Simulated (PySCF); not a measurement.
# Rn⁴⁰⁺, Rn⁴¹⁺: ionisation energy in even-tempered 18s12p9d4f3g, part 2 of 2

Each state of radon is computed at each level; their differences give the ionisation energy. How far do the methods differ?

PySCF 2.14.0; even-tempered 18s12p9d4f3g, the non-relativistic Hamiltonian (point nucleus). The scripts are equivalent inputs of a driver's runs. The steps go on from the part before.

## (3) Rn⁴¹⁺, method by method

**UHF**

Contents of input.py:

```python
from pyscf import gto, scf, dft, mp, cc
mol = gto.M(atom="Rn 0 0 0", charge=41, spin=1, symmetry="D2h",
            basis=gto.etbs([(0, 18, 4.3, 2.5), (1, 12, 5.6, 2.5), (2, 9, 5.6, 2.5), (3, 4, 29, 2.7), (4, 3, 43, 2.7)]))
mf = scf.UHF(mol)
mf.irrep_nelec = {'Ag': (8, 7), 'B1g': (2, 2), 'B2g': (2, 2), 'B3g': (2, 2), 'B1u': (3, 3), 'B2u': (3, 3), 'B3u': (3, 3)}
mf.kernel()
```

Output:

```text
damping factor = 0
level_shift factor = 0
DIIS = <class 'pyscf.scf.diis.CDIIS'>
diis_start_cycle = 1
diis_space = 10
diis_damp = 0
SCF conv_tol = 1e-09
SCF conv_tol_grad = None
number electrons alpha = 23  beta = 22
cycle= 1 E= -20839.6536839967  delta_E= -0.00582  |g|= 0.041  |ddm|= 0.0251
cycle= 2 E= -20839.653733796  delta_E= -4.98e-05  |g|= 0.00435  |ddm|= 0.00231
cycle= 3 E= -20839.6537344419  delta_E= -6.46e-07  |g|= 0.00014  |ddm|= 0.000286
cycle= 4 E= -20839.6537344424  delta_E= -4.69e-10  |g|= 1.06e-05  |ddm|= 8.07e-06
converged SCF energy = -20839.6537344424  <S^2> = 0.75024548  2S+1 = 2.0002455
```

It used 14 s of CPU time after the integrals (shared host).

Orbital energies by shell (radii are means over both spins):

```
shell  electrons  mean orbital energy (eV)  spread (eV)  rms radius (bohr)
 1s α          1                  -89679.4            0             0.0203
 1s β          1                  -89679.3            0             0.0203
 2s α          1                  -16942.2            0             0.0799
 2s β          1                  -16939.4            0             0.0799
 2p α          3                  -16390.3        2.751             0.0686
 2p β          3                  -16387.5        0.601             0.0686
 3s α          1                   -5512.8            0              0.195
 3s β          1                   -5511.3            0              0.195
 3p α          3                   -5251.8        4.405              0.187
 3p β          3                   -5250.3        2.787              0.187
 3d α          5                   -4774.1        4.955              0.163
 3d β          5                   -4771.4        6.839              0.163
 4s α          1                   -2454.0            0              0.390
 4s β          1                   -2447.4            0              0.390
 4p α          3                   -2331.9        5.886              0.389
 4p β          3                   -2323.9        3.686              0.389
 4d α          5                   -2111.8        7.464              0.379
 4d β          4                   -2107.6        5.413              0.379
```

⟨S²⟩ = 0.750, ⟨L²⟩ = 6.00.

Spin-orbit constants on these orbitals (cm⁻¹; bare nucleus, screened nucleus, mean field): 4d 124600, 110100, 107800. To first order in LS coupling the lowest level has J = 5/2 and lies 13.4 eV below the centre of the term.

A non-relativistic calculation at this Z misses sizeable relativistic shifts. Spin-orbit coupling, absent here, splits the open shell strongly.

**LDA**

input.py, as changed from the run before:

```diff
@@ -3,3 +3,3 @@
             basis=gto.etbs([(0, 18, 4.3, 2.5), (1, 12, 5.6, 2.5), (2, 9, 5.6, 2.5), (3, 4, 29, 2.7), (4, 3, 43, 2.7)]))
-mf = scf.UHF(mol)
+mf = dft.UKS(mol, xc="LDA,VWN")
 mf.irrep_nelec = {'Ag': (8, 7), 'B1g': (2, 2), 'B2g': (2, 2), 'B3g': (2, 2), 'B1u': (3, 3), 'B2u': (3, 3), 'B3u': (3, 3)}
```

Output:

```text
damping factor = 0
level_shift factor = 0
DIIS = <class 'pyscf.scf.diis.CDIIS'>
diis_start_cycle = 1
diis_space = 10
diis_damp = 0
SCF conv_tol = 1e-09
SCF conv_tol_grad = None
number electrons alpha = 23  beta = 22
XC functionals = LDA,VWN
    P. A. M. Dirac.,  Math. Proc. Cambridge Philos. Soc. 26, 376 (1930)
    F. Bloch.,  Z. Phys. 57, 545 (1929)
    S. H. Vosko, L. Wilk, and M. Nusair.,  Can. J. Phys. 58, 1200 (1980)
cycle= 1 E= -20831.3727262616  delta_E= -0.0362  |g|= 0.0742  |ddm|= 0.158
cycle= 2 E= -20831.3727467457  delta_E= -2.05e-05  |g|= 0.00493  |ddm|= 0.00404
cycle= 3 E= -20831.3727468546  delta_E= -1.09e-07  |g|= 5.26e-05  |ddm|= 0.000308
cycle= 4 E= -20831.3727468546  delta_E= 3.64e-12  |g|= 6.32e-06  |ddm|= 6.09e-06
converged SCF energy = -20831.3727468546  <S^2> = 0.75001504  2S+1 = 2.000015
```

It used 0.86 s of CPU time after the integrals (shared host).

**PBE**

Contents of input.py:

```python
from pyscf import gto, scf, dft, mp, cc
mol = gto.M(atom="Rn 0 0 0", charge=41, spin=1, symmetry="D2h",
            basis=gto.etbs([(0, 18, 4.3, 2.5), (1, 12, 5.6, 2.5), (2, 9, 5.6, 2.5), (3, 4, 29, 2.7), (4, 3, 43, 2.7)]))
mf = dft.UKS(mol, xc="PBE")
mf.irrep_nelec = {'Ag': (8, 7), 'B1g': (2, 2), 'B2g': (2, 2), 'B3g': (2, 2), 'B1u': (3, 3), 'B2u': (3, 3), 'B3u': (3, 3)}
mf.kernel()
```

Output:

```text
damping factor = 0
level_shift factor = 0
DIIS = <class 'pyscf.scf.diis.CDIIS'>
diis_start_cycle = 1
diis_space = 10
diis_damp = 0
SCF conv_tol = 1e-09
SCF conv_tol_grad = None
number electrons alpha = 23  beta = 22
XC functionals = PBE
    J. P. Perdew, K. Burke, and M. Ernzerhof.,  Phys. Rev. Lett. 77, 3865 (1996)
    J. P. Perdew, K. Burke, and M. Ernzerhof.,  Phys. Rev. Lett. 78, 1396 (1997)
    J. P. Perdew, K. Burke, and M. Ernzerhof.,  Phys. Rev. Lett. 77, 3865 (1996)
    J. P. Perdew, K. Burke, and M. Ernzerhof.,  Phys. Rev. Lett. 78, 1396 (1997)
cycle= 1 E= -20841.2907557564  delta_E= -0.0212  |g|= 0.0438  |ddm|= 0.109
cycle= 2 E= -20841.2907770611  delta_E= -2.13e-05  |g|= 0.00651  |ddm|= 0.00544
cycle= 3 E= -20841.2907775741  delta_E= -5.13e-07  |g|= 0.00105  |ddm|= 0.000694
cycle= 4 E= -20841.2907775818  delta_E= -7.7e-09  |g|= 7.67e-06  |ddm|= 5.75e-05
cycle= 5 E= -20841.2907775818  delta_E= 3.64e-11  |g|= 3.41e-07  |ddm|= 8.37e-07
converged SCF energy = -20841.2907775818  <S^2> = 0.75002885  2S+1 = 2.0000289
```

It used 1.5 s of CPU time after the integrals (shared host).

**PBE0**

Contents of input.py:

```python
from pyscf import gto, scf, dft, mp, cc
mol = gto.M(atom="Rn 0 0 0", charge=41, spin=1, symmetry="D2h",
            basis=gto.etbs([(0, 18, 4.3, 2.5), (1, 12, 5.6, 2.5), (2, 9, 5.6, 2.5), (3, 4, 29, 2.7), (4, 3, 43, 2.7)]))
mf = dft.UKS(mol, xc="PBE0")
mf.irrep_nelec = {'Ag': (8, 7), 'B1g': (2, 2), 'B2g': (2, 2), 'B3g': (2, 2), 'B1u': (3, 3), 'B2u': (3, 3), 'B3u': (3, 3)}
mf.kernel()
```

Output:

```text
damping factor = 0
level_shift factor = 0
DIIS = <class 'pyscf.scf.diis.CDIIS'>
diis_start_cycle = 1
diis_space = 10
diis_damp = 0
SCF conv_tol = 1e-09
SCF conv_tol_grad = None
number electrons alpha = 23  beta = 22
XC functionals = PBE0
    C. Adamo and V. Barone.,  J. Chem. Phys. 110, 6158 (1999)
    M. Ernzerhof and G. E. Scuseria.,  J. Chem. Phys. 110, 5029 (1999)
cycle= 1 E= -20841.5826856461  delta_E= -0.0131  |g|= 0.0363  |ddm|= 0.0775
cycle= 2 E= -20841.5826986366  delta_E= -1.3e-05  |g|= 0.00441  |ddm|= 0.00491
cycle= 3 E= -20841.5826988465  delta_E= -2.1e-07  |g|= 0.000732  |ddm|= 0.000398
cycle= 4 E= -20841.5826988503  delta_E= -3.77e-09  |g|= 9.96e-06  |ddm|= 4.15e-05
cycle= 5 E= -20841.5826988503  delta_E= -1.46e-11  |g|= 4.38e-07  |ddm|= 1e-06
converged SCF energy = -20841.5826988503  <S^2> = 0.75006227  2S+1 = 2.0000623
```

It used 4.1 s of CPU time after the integrals (shared host).

**r2SCAN**

Contents of input.py:

```python
from pyscf import gto, scf, dft, mp, cc
mol = gto.M(atom="Rn 0 0 0", charge=41, spin=1, symmetry="D2h",
            basis=gto.etbs([(0, 18, 4.3, 2.5), (1, 12, 5.6, 2.5), (2, 9, 5.6, 2.5), (3, 4, 29, 2.7), (4, 3, 43, 2.7)]))
mf = dft.UKS(mol, xc="R2SCAN")
mf.irrep_nelec = {'Ag': (8, 7), 'B1g': (2, 2), 'B2g': (2, 2), 'B3g': (2, 2), 'B1u': (3, 3), 'B2u': (3, 3), 'B3u': (3, 3)}
mf.kernel()
```

Output:

```text
damping factor = 0
level_shift factor = 0
DIIS = <class 'pyscf.scf.diis.CDIIS'>
diis_start_cycle = 1
diis_space = 10
diis_damp = 0
SCF conv_tol = 1e-09
SCF conv_tol_grad = None
number electrons alpha = 23  beta = 22
XC functionals = R2SCAN
    J. W. Furness, A. D. Kaplan, J. Ning, J. P. Perdew, and J. Sun.,  J. Phys. Chem. Lett. 11, 8208-8215 (2020)
    J. W. Furness, A. D. Kaplan, J. Ning, J. P. Perdew, and J. Sun.,  J. Phys. Chem. Lett. 11, 9248-9248 (2020)
    J. W. Furness, A. D. Kaplan, J. Ning, J. P. Perdew, and J. Sun.,  J. Phys. Chem. Lett. 11, 8208-8215 (2020)
    J. W. Furness, A. D. Kaplan, J. Ning, J. P. Perdew, and J. Sun.,  J. Phys. Chem. Lett. 11, 9248-9248 (2020)
cycle= 1 E= -20841.8999141492  delta_E= -0.012  |g|= 0.0331  |ddm|= 0.0719
cycle= 2 E= -20841.8999211048  delta_E= -6.96e-06  |g|= 0.00201  |ddm|= 0.00183
cycle= 3 E= -20841.8999211265  delta_E= -2.17e-08  |g|= 0.000128  |ddm|= 6.5e-05
cycle= 4 E= -20841.8999211266  delta_E= -9.09e-11  |g|= 1.59e-05  |ddm|= 6.41e-06
converged SCF energy = -20841.8999211266  <S^2> = 0.75007738  2S+1 = 2.0000774
```

It used 2.5 s of CPU time after the integrals (shared host).

**B97-3**

Contents of input.py:

```python
from pyscf import gto, scf, dft, mp, cc
mol = gto.M(atom="Rn 0 0 0", charge=41, spin=1, symmetry="D2h",
            basis=gto.etbs([(0, 18, 4.3, 2.5), (1, 12, 5.6, 2.5), (2, 9, 5.6, 2.5), (3, 4, 29, 2.7), (4, 3, 43, 2.7)]))
mf = dft.UKS(mol, xc="HYB_GGA_XC_B97_3")
mf.irrep_nelec = {'Ag': (8, 7), 'B1g': (2, 2), 'B2g': (2, 2), 'B3g': (2, 2), 'B1u': (3, 3), 'B2u': (3, 3), 'B3u': (3, 3)}
mf.kernel()
```

Output:

```text
damping factor = 0
level_shift factor = 0
DIIS = <class 'pyscf.scf.diis.CDIIS'>
diis_start_cycle = 1
diis_space = 10
diis_damp = 0
SCF conv_tol = 1e-09
SCF conv_tol_grad = None
number electrons alpha = 23  beta = 22
XC functionals = HYB_GGA_XC_B97_3
    T. W. Keal and D. J. Tozer.,  J. Chem. Phys. 123, 121103 (2005)
cycle= 1 E= -20841.4293376452  delta_E= -0.0136  |g|= 0.0411  |ddm|= 0.0732
cycle= 2 E= -20841.4293552094  delta_E= -1.76e-05  |g|= 0.00618  |ddm|= 0.00579
cycle= 3 E= -20841.4293555928  delta_E= -3.83e-07  |g|= 0.000869  |ddm|= 0.000505
cycle= 4 E= -20841.4293555976  delta_E= -4.84e-09  |g|= 1.07e-05  |ddm|= 4.46e-05
cycle= 5 E= -20841.4293555976  delta_E=    0  |g|= 3.58e-07  |ddm|= 1.19e-06
converged SCF energy = -20841.4293555976  <S^2> = 0.7500607  2S+1 = 2.0000607
```

CPU time 4.2 s on a shared host, the integrals not counted.

**r2SCAN0**

Contents of input.py:

```python
from pyscf import gto, scf, dft, mp, cc
mol = gto.M(atom="Rn 0 0 0", charge=41, spin=1, symmetry="D2h",
            basis=gto.etbs([(0, 18, 4.3, 2.5), (1, 12, 5.6, 2.5), (2, 9, 5.6, 2.5), (3, 4, 29, 2.7), (4, 3, 43, 2.7)]))
mf = dft.UKS(mol, xc="HYB_MGGA_XC_R2SCAN0")
mf.irrep_nelec = {'Ag': (8, 7), 'B1g': (2, 2), 'B2g': (2, 2), 'B3g': (2, 2), 'B1u': (3, 3), 'B2u': (3, 3), 'B3u': (3, 3)}
mf.kernel()
```

Output:

```text
damping factor = 0
level_shift factor = 0
DIIS = <class 'pyscf.scf.diis.CDIIS'>
diis_start_cycle = 1
diis_space = 10
diis_damp = 0
SCF conv_tol = 1e-09
SCF conv_tol_grad = None
number electrons alpha = 23  beta = 22
XC functionals = HYB_MGGA_XC_R2SCAN0
    M. Bursch, H. Neugebauer, S. Ehlert, and S. Grimme.,  J. Chem. Phys. 156, 134105 (2022)
cycle= 1 E= -20842.0427306237  delta_E= -0.00851  |g|= 0.0297  |ddm|= 0.0539
cycle= 2 E= -20842.0427383534  delta_E= -7.73e-06  |g|= 0.00143  |ddm|= 0.00207
cycle= 3 E= -20842.0427383731  delta_E= -1.98e-08  |g|= 7.41e-05  |ddm|= 5.3e-05
cycle= 4 E= -20842.0427383732  delta_E= -7.64e-11  |g|= 5.52e-06  |ddm|= 4.26e-06
converged SCF energy = -20842.0427383732  <S^2> = 0.75010868  2S+1 = 2.0001087
```

CPU time 4.8 s on a shared host, the integrals not counted.

**MP2 (outer shells)**

Contents of input.py:

```python
from pyscf import gto, scf, dft, mp, cc
mol = gto.M(atom="Rn 0 0 0", charge=41, spin=1, symmetry="D2h",
            basis=gto.etbs([(0, 18, 4.3, 2.5), (1, 12, 5.6, 2.5), (2, 9, 5.6, 2.5), (3, 4, 29, 2.7), (4, 3, 43, 2.7)]))
mf = scf.UHF(mol)
mf.irrep_nelec = {'Ag': (8, 7), 'B1g': (2, 2), 'B2g': (2, 2), 'B3g': (2, 2), 'B1u': (3, 3), 'B2u': (3, 3), 'B3u': (3, 3)}
mf.kernel()
mp.UMP2(mf, frozen=14).kernel()
```

This step left no log, only its results.

CPU time 2.1 s on a shared host, the integrals not counted.

With 17 electrons correlated, the MP2 correlation energy is -0.37054 hartree (-0.12055 same spin, -0.24999 opposite spin); the SCS form gives -0.34017. Largest pairs of shells: 4d-4d -0.1843, 4p-4d -0.1159, 4p-4p -0.0287, 4s-4d -0.0254, 4s-4p -0.0141.

Radial density 4πr²ρ of Rn⁴¹⁺ at UHF:

| r (bohr) | density | spin density |
| --- | --- | --- |
| 0.000256 | 0.361 | 0.000 |
| 0.000431 | 0.992 | 0.000 |
| 0.000725 | 2.67 | 0.000 |
| 0.00122 | 6.93 | 0.000 |
| 0.00205 | 17.0 | 0.000 |
| 0.00345 | 37.9 | 0.000 |
| 0.00580 | 71.7 | 0.000 |
| 0.00976 | 105 | 0.000 |
| 0.0164 | 109 | 0.003 |
| 0.0276 | 108 | 0.042 |
| 0.0464 | 153 | 0.338 |
| 0.0781 | 138 | 1.263 |
| 0.131 | 146 | 0.876 |
| 0.221 | 69.7 | 0.801 |
| 0.372 | 66.2 | 3.620 |
| 0.625 | 5.56 | 0.290 |
| 1.05 | 0.0125 | 0.001 |

## (4) Orbital energies side by side

Highest occupied Hartree-Fock shell of each state: Rn⁴⁰⁺ 4d at -2046.5 eV; Rn⁴¹⁺ 4d β at -2107.6 eV.

## (5) The energy differences

Ionisation energy: Rn⁴⁰⁺ [Kr] 4d10 (1S) → Rn⁴¹⁺ [Kr] 4d9 (2D).

| method | value (eV) | less the reference (eV) | CPU time, both states (s) |
| --- | --- | --- | --- |
| UHF | 2044.6 | -1.7 | 27 |
| LDA | 2044.8 | -1.6 | 1.9 |
| PBE | 2044.6 | -1.7 | 3.1 |
| PBE0 | 2045.2 | -1.2 | 8.4 |
| r2SCAN | 2045.6 | -0.7 | 5.2 |
| B97-3 | 2045.4 | -0.9 | 8.5 |
| r2SCAN0 | 2045.9 | -0.5 | 9.6 |
| MP2 (outer shells) | 2045.1 | -1.3 | 31 |
| SCS-MP2 (outer shells) | 2045.0 | -1.4 | 31 |

Reference: 2033 ± 4 eV (theoretical estimate listed by NIST; NIST Atomic Spectra Database, ionization energies). A first-order spin-orbit estimate (lowest level to lowest level, LS coupling) adds -13.363 eV; the last energy column includes it. The calculation is non-relativistic, so it cannot be held against the reference.

Times are CPU seconds on a shared host without the integrals; correlated rows include their Hartree-Fock run, whose time holds the symmetry-adapted start and any spin-orbit constants, while functionals begin from orbitals already made.

## (6) Summary of results

What follows sums up all 2 parts.

| quantity | value |
| --- | --- |
| ionisation energy, Rn⁴⁰⁺ | UHF 2044.6, MP2 (outer shells) 2045.1 eV; reference 2033 ± 4 |

In words: The methods span 1.274 eV, from PBE (2044.6) to r2SCAN0 (2045.9). The reference is uncertain or not like for like (spin-orbit coupling or other relativistic terms), so no ranking of close methods is drawn. The basis is finite, and no extrapolation was made.
